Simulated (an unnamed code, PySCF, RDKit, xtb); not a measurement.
# [GeAsH2]+: from the formula to a structure, part 2 of 2

Given the formula [GeAsH2]+ (charge +1) and nothing else, which arrangement of the atoms is the most stable in the gas at 298.15 K, and what are its properties?

xtb, the unnamed code and PySCF; isolated molecules. The steps go on from the part before.

## Step 13: Frequencies after a tight-binding relaxation (GFN2-xTB)

Input file start.xyz:

```xyz
4
c707
As    -0.281832     0.277174     0.671566
Ge    -0.748091    -2.042179     0.422500
H      1.015126    -0.495964     0.245266
H     -0.823182    -0.017270    -0.771292
```

The run is started by

```
$ xtb start.xyz --gfn 2 --ohess tight --chrg 1
```

The program printed, shortened:

```text
* xtb version 6.7.1
[...]
          :  # basis functions                  22          :
[...]
          :  # electrons                        10          :
[...]
          :  Hamiltonian                  GFN2-xTB          :
[...]
          :  net charge                          1          :
          :  unpaired electrons                  0          :
[...]
   *** convergence criteria satisfied after 15 iterations ***
[...]
   *** GEOMETRY OPTIMIZATION CONVERGED AFTER 9 ITERATIONS ***
[...]
   *** convergence criteria satisfied after 3 iterations ***
[...]
         ::                     SUMMARY                     ::
         :::::::::::::::::::::::::::::::::::::::::::::::::::::
         :: total energy              -4.859563707478 Eh    ::
         :: gradient norm              0.000019117178 Eh/a0 ::
         :: HOMO-LUMO gap              1.850547694628 eV    ::
         ::.................................................::
         :: SCC energy                -4.870071323631 Eh    ::
         :: -> isotropic ES            0.074450164531 Eh    ::
         :: -> anisotropic ES         -0.007680233916 Eh    ::
         :: -> anisotropic XC         -0.000790334944 Eh    ::
         :: -> dispersion             -0.001657880635 Eh    ::
         :: repulsion energy           0.010507616153 Eh    ::
         :: add. restraining           0.000000000000 Eh    ::
         :: total charge               1.000000000000 e     ::
         :::::::::::::::::::::::::::::::::::::::::::::::::::::
[...]
         5        2.0000           -0.5964298             -16.2297 (HOMO)
         6                         -0.5284234             -14.3791 (LUMO)
[...]
     #   Z          covCN         q      C6AA      α(0)
     1  33 As       2.873     0.262   206.833    26.357
     2  32 Ge       0.937     0.512   271.912    35.266
     3   1 H        0.968     0.113     1.668     2.019
     4   1 H        0.968     0.113     1.668     2.019
[...]
molecular dipole:
                 x           y           z       tot (Debye)
 q only:       -0.892      -2.061       0.701
   full:       -1.210      -3.322       0.683       9.154
molecular quadrupole (traceless):
[...]
          | TOTAL ENERGY               -4.859563707478 Eh   |
          | TOTAL ENTHALPY             -4.842320511618 Eh   |
          | TOTAL FREE ENERGY          -4.874887338682 Eh   |
          | GRADIENT NORM               0.000019107745 Eh/α |
[...]
```

## Step 14: Electronic excitations (TD-CAM-B3LYP/def2-SVPD)

An in-house driver calls PySCF's response routines at TD-CAM-B3LYP/def2-SVPD; it has no typed input.

The program printed:

```text
coarse grid: 19696 points
cycle   1  E = -4313.3995210081  dE = -1.116e+00  |g| = 4.998e-01  |ddm| = 2.092e+00
cycle   2  E = -4313.4081263327  dE = -8.605e-03  |g| = 5.325e-01  |ddm| = 1.560e+00
cycle   3  E = -4313.4654018796  dE = -5.728e-02  |g| = 6.989e-02  |ddm| = 7.771e-01
cycle   4  E = -4313.4660589944  dE = -6.571e-04  |g| = 2.027e-02  |ddm| = 1.331e-01
cycle   5  E = -4313.4661519966  dE = -9.300e-05  |g| = 3.716e-03  |ddm| = 4.990e-02
cycle   6  E = -4313.4661628490  dE = -1.085e-05  |g| = 1.268e-03  |ddm| = 9.856e-03
cycle   7  E = -4313.4661651989  dE = -2.350e-06  |g| = 5.323e-04  |ddm| = 5.469e-03
final grid: 36856 points
cycle   8  E = -4313.4661495321  dE = -3.701e-07  |g| = 4.433e-04  |ddm| = 2.319e-03
cycle   9  E = -4313.4661496308  dE = -9.868e-08  |g| = 4.426e-04  |ddm| = 1.797e-03
cycle  10  E = -4313.4661496911  dE = -6.026e-08  |g| = 9.778e-05  |ddm| = 7.924e-04
cycle  11  E = -4313.4661497094  dE = -1.834e-08  |g| = 5.966e-05  |ddm| = 4.240e-04
cycle  12  E = -4313.4661497155  dE = -6.095e-09  |g| = 1.037e-05  |ddm| = 3.664e-04
cycle  13  E = -4313.4661497155  dE = -3.456e-11  |g| = 3.402e-06  |ddm| = 2.995e-05
converged SCF energy = -4313.4661497155

Static polarisability (au): isotropic 53.780, principal 42.579 42.801 75.961

Singlet excitations
state   eV       nm        f      main configurations
  1   2.4742    501.1   0.00296   H->L 0.99
  2   2.6253    472.3   0.00273   H->L+1 0.99
  3   4.7327    262.0   0.00059   H-1->L 0.99
  4   5.1538    240.6   0.00357   H-1->L+1 0.85, H->L+2 0.10
  5   6.0088    206.3   0.00003   H->L+3 0.99
  6   6.2009    199.9   0.04295   H-2->L 0.51, H->L+2 0.45
  7   6.3899    194.0   0.00026   H-2->L+1 0.98
  8   6.6771    185.7   0.00173   H->L+4 0.66, H-2->L 0.22, H->L+2 0.10

Triplet excitations (Tamm-Dancoff, eV): 1.7769 1.9043 4.3810
```

The roots found:

```csv
excited state,energy (eV),strength
1,2.474,0.0030
2,2.625,0.0027
3,4.733,0.0006
4,5.154,0.0036
5,6.009,0.0000
6,6.201,0.0430
7,6.390,0.0003
8,6.677,0.0017
```

## Step 15: NMR shieldings (GIAO PBE0/pcSseg-1)

An in-house driver calls PySCF's response routines at GIAO PBE0/pcSseg-1; it has no typed input.

The program printed:

```text
coarse grid: 19696 points
cycle   1  E = -4312.6767801875  dE = -1.223e+00  |g| = 1.092e+00  |ddm| = 2.022e+00
cycle   2  E = -4312.5900792241  dE =  8.670e-02  |g| = 1.084e+00  |ddm| = 1.732e+00
cycle   3  E = -4312.7517146482  dE = -1.616e-01  |g| = 2.806e-01  |ddm| = 1.201e+00
cycle   4  E = -4312.7712701965  dE = -1.956e-02  |g| = 8.283e-02  |ddm| = 4.203e-01
cycle   5  E = -4312.7721833449  dE = -9.131e-04  |g| = 5.834e-03  |ddm| = 6.952e-02
cycle   6  E = -4312.7721933075  dE = -9.963e-06  |g| = 3.317e-03  |ddm| = 1.240e-02
cycle   7  E = -4312.7721983263  dE = -5.019e-06  |g| = 3.098e-04  |ddm| = 5.090e-03
final grid: 36856 points
cycle   8  E = -4312.7722060690  dE = -5.263e-08  |g| = 3.482e-04  |ddm| = 1.238e-03
cycle   9  E = -4312.7722060581  dE =  1.091e-08  |g| = 4.507e-04  |ddm| = 1.015e-03
cycle  10  E = -4312.7722061068  dE = -4.870e-08  |g| = 5.858e-05  |ddm| = 5.515e-04
cycle  11  E = -4312.7722061079  dE = -1.082e-09  |g| = 1.487e-05  |ddm| = 9.177e-05
cycle  12  E = -4312.7722061080  dE = -1.046e-10  |g| = 5.848e-06  |ddm| = 3.029e-05
converged SCF energy = -4312.7722061080

GIAO shielding tensors (ppm)
atom      isotropic    diamagn.    paramagn.     s11        s22        s33       span
  0 As     575.195    2876.303   -2301.108   -552.819     12.064   2266.340   2819.158
  1 Ge   -1479.646    2752.561   -4232.208  -3569.769  -3438.636   2569.466   6139.235
  2 H       27.262      26.563       0.699     22.058     28.249     31.481      9.423
  3 H       27.263      26.581       0.681     22.058     28.249     31.481      9.423
```

Isotropic shieldings (absolute, not shifts):

```csv
atoms,shielding (ppm)
As1,575.2
Ge2,-1479.6
H3,27.26
H4,27.26
```

## Step 16: One electron fewer at the same geometry (PBE0/def2-TZVPD)

Input file input.yaml:

```yaml
crystal:
  periodic: [false, false, false]
  atoms:
    - symbol: As
      position_ang: [-0.281832, 0.277174, 0.671566]
    - symbol: Ge
      position_ang: [-0.748091, -2.042179, 0.422500]
    - symbol: H
      position_ang: [1.015126, -0.495964, 0.245266]
    - symbol: H
      position_ang: [-0.823182, -0.017270, -0.771292]
basis:
  gaussian: {orbitals: def2-TZVPD}
total_charge: 2
magnetization: {spin_polarized: true, initial_magnetization: 1}
hamiltonian: {xc: pbe0}
```

The run is started by

```
$ dft run input.yaml --threads 1 --pin off --max-ram 2610MiB --events-out events.jsonl --progress --plain --runs-dir runs
```

The program printed:

```text
Warning: RAYON_NUM_THREADS=1 ignored (pool sized by the plan → 1); use --threads N
[... 2 set-up lines as earlier in the session ...]
  parameter a = 0.25
  parameter kappa = 0.804
  parameter beta = 0.06672455060314922
  exchange = (1 - a)*pbe_x(kappa = kappa, mu = beta*pi^2/3) + a*exact_x
  correlation = pbe_c(beta = beta)
965 factors; their error is unknown
mean field evaluation 1: about -117348.4146 eV, gradient 2.6e1 eV
mean field evaluation 2: about -117333.0987 eV, gradient 5.6e1 eV
mean field evaluation 4: about -117353.4074 eV, gradient 3.7e0 eV
mean field evaluation 8: about -117353.9496 eV, gradient 3.3e-1 eV
mean field evaluation 16: about -117353.9498 eV, gradient 7.3e-5 eV
mean field -117353.94980057 eV, -4312.6781098068 hartree, gradient 7.3e-5 eV, S^2 0.758504; 0 other end points of the search recorded, 0 dependent functions left out
reference -117353.94982576 eV, -4312.6781107325 hartree; 33, 32 occupied and 93, 94 virtual orbitals, 965 factors
Total energy: -117353.94982576 eV, -4312.6781107325 hartree
```

It took 3.9 s on 1 thread of Intel Xeon 6975P-C (Granite Rapids), shared host.

Difference from the parent: 15.12 eV.

## Step 17: One electron more at the same geometry (PBE0/def2-TZVPD)

Input file input.yaml:

```yaml
crystal:
  periodic: [false, false, false]
  atoms:
    - {symbol: As, position_ang: [-0.281832, 0.277174, 0.671566]}
    - {symbol: Ge, position_ang: [-0.748091, -2.042179, 0.422500]}
    - {symbol: H, position_ang: [1.015126, -0.495964, 0.245266]}
    - {symbol: H, position_ang: [-0.823182, -0.017270, -0.771292]}
basis:
  gaussian:
    orbitals: def2-TZVPD
magnetization:
  spin_polarized: true
  initial_magnetization: 1
hamiltonian:
  xc: pbe0
scf:
  lower_state_search: off
```

The run is started by

```
$ dft run input.yaml --threads 1 --pin off --max-ram 2610MiB --events-out events.jsonl --progress --plain --runs-dir runs
```

The program printed, shortened:

```text
Warning: RAYON_NUM_THREADS=1 ignored (pool sized by the plan → 1); use --threads N
[... 2 set-up lines as earlier in the session ...]
[...]
965 factors; their error is unknown
[...]
mean field -117375.95750677 eV, -4313.4868780922 hartree, gradient 6.4e-6 eV, S^2 0.754863; 0 other end points of the search recorded, 0 dependent functions left out
reference -117375.95753133 eV, -4313.4868789950 hartree; 34, 33 occupied and 92, 93 virtual orbitals, 965 factors
Total energy: -117375.95753133 eV, -4313.4868789950 hartree
Checks for a lower state left out: stability, starts, cluster_reference, orbital_swaps, neighbouring_geometries, increment
```

It took 3.9 s on 1 thread of Intel Xeon 6975P-C (Granite Rapids), shared host.

Parent less the species with the added electron: 6.88 eV.

## Step 18: The triplet at the same geometry (PBE0/def2-TZVPD)

Changes to input.yaml since step 17:

```diff
@@ -10,8 +10,7 @@
     orbitals: def2-TZVPD
+total_charge: 1
 magnetization:
   spin_polarized: true
-  initial_magnetization: 1
+  initial_magnetization: 2
 hamiltonian:
-  xc: pbe0
-scf:
-  lower_state_search: off
+  xc: {name: PBE0}
```

The run is started by

```
$ dft run input.yaml --threads 1 --pin off --max-ram 2610MiB --events-out events.jsonl --progress --plain --runs-dir runs
```

The program printed, shortened:

```text
Warning: RAYON_NUM_THREADS=1 ignored (pool sized by the plan → 1); use --threads N
[... 7 set-up lines as earlier in the session ...]
965 factors; their error is unknown
mean field evaluation 1: about -117365.1032 eV, gradient 1.6e1 eV
mean field evaluation 2: about -117365.1174 eV, gradient 1.7e1 eV
mean field evaluation 4: about -117366.7959 eV, gradient 8.4e-1 eV
mean field evaluation 8: about -117367.2689 eV, gradient 1.1e-1 eV
mean field evaluation 16: about -117367.2689 eV, gradient 1.1e-3 eV
mean field evaluation 32: about -117367.2597 eV, gradient 8.5e-1 eV
mean field -117367.26893994 eV, -4313.1675791505 hartree, gradient 8.2e-6 eV, S^2 2.008689; 2 other end points of the search recorded, 0 dependent functions left out
reference -117367.26896247 eV, -4313.1675799786 hartree; 34, 32 occupied and 92, 94 virtual orbitals, 965 factors
Total energy: -117367.26896247 eV, -4313.1675799786 hartree
```

Run time: 11 s. Hardware: 1 thread of Intel Xeon 6975P-C (Granite Rapids), shared host; peak memory 0.57 GiB.

It lies 1.81 eV above the singlet.

## Step 19: Stability of the closed-shell solution (PBE0/def2-SVP)

Input file input.py:

```python
from pyscf import gto, dft

system = gto.M(
    atom=[
    ('As', (-0.281832, 0.277174, 0.671566)),
    ('Ge', (-0.748091, -2.042179, 0.422500)),
    ('H', (1.015126, -0.495964, 0.245266)),
    ('H', (-0.823182, -0.017270, -0.771292)),
],
    spin=0,
    verbose=3,
    basis='def2-svp',
    charge=1,
    max_memory=1860,
)

mf = dft.RKS(system, xc='pbe0')
mf = mf.density_fit(auxbasis='def2-universal-jkfit')
mf.grids.level = 3
mf.max_cycle = 100
mf.kernel()
if not mf.converged:
    mf = mf.newton().run(mf.mo_coeff, mf.mo_occ)

etot = mf.e_tot
print('Final energy', etot)
mo_i, mo_e, stable_i, stable_e = mf.stability(internal=True, external=True, return_status=True)
print('stable: internal', stable_i, 'external', stable_e)
```

The run is started by

```
$ OMP_NUM_THREADS=1 python input.py
```

The program printed:

```text
converged SCF energy = -4312.69357877588
Final energy -4312.693578775883
<class 'pyscf.df.df_jk.DFRKS'> wavefunction is stable in the internal stability analysis
<class 'pyscf.df.df_jk.DFRKS'> wavefunction is stable in the real -> complex stability analysis
<class 'pyscf.df.df_jk.DFRKS'> wavefunction is stable in the RHF/RKS -> UHF/UKS stability analysis
stable: internal True external True
```

## Step 20: What came out

This closing draws on all 2 parts.

```
                                                      quantity                                                                   value
                                        lowest structure found                                               [Ge][AsH2] ‡, singlet, Cs
                                                 next finalist                        [GeH]#[AsH+], singlet, 13.6 kcal/mol higher in G
                     share at equilibrium, among the finalists                                                                 100.0 %
                                                        funnel  20 starts, 3 minima at GFN2-xTB, 4 screening runs, 3 relaxed, 3 ranked
harmonic wavenumbers, lowest and highest (PBE0-D3(BJ)/pcseg-1)                                                       197 and 2008 cm⁻¹
                           rotational constants, same geometry                                            3.893, 0.07972, 0.07959 cm⁻¹
                                 HOMO energy (PBE0/def2-TZVPD)                                                               -12.86 eV
                                 LUMO energy (PBE0/def2-TZVPD)                                                                -8.89 eV
                               HOMO–LUMO gap (PBE0/def2-TZVPD)                                                                 3.97 eV
                    lowest excitation (TD-CAM-B3LYP/def2-SVPD)                                                     2.47 eV (f = 0.003)
                  strongest of the states computed, same level                                                     6.20 eV (f = 0.043)
           lowest triplet excitation, same level, Tamm-Dancoff                                                                 1.78 eV
                                    vertical ionisation energy                                                                15.12 eV
                vertical recombination energy (electron added)                                                                 6.88 eV
                                 vertical triplet less singlet                                                                +1.81 eV
```

What this shows: The lowest structure found is `[Ge][AsH2]` ‡. The margin of 13.6 kcal/mol over the next finalist is beyond the usual error of the last level; it says nothing of structures that weren't ranked. HF/STO-3G, r2SCAN-D4/def2-SVP, PBE0-D3(BJ)/pcseg-1, HF/def2-TZVPP and MP2/def2-TZVPP already put its bonding pattern lowest among the structures in one piece. Lowest found is not proven lowest: the search is finite, and each finalist counts with one conformer.

‡ marks the bonded skeleton alone, with all bonds drawn single: no Lewis structure was assigned that passes a check against the bond lengths.
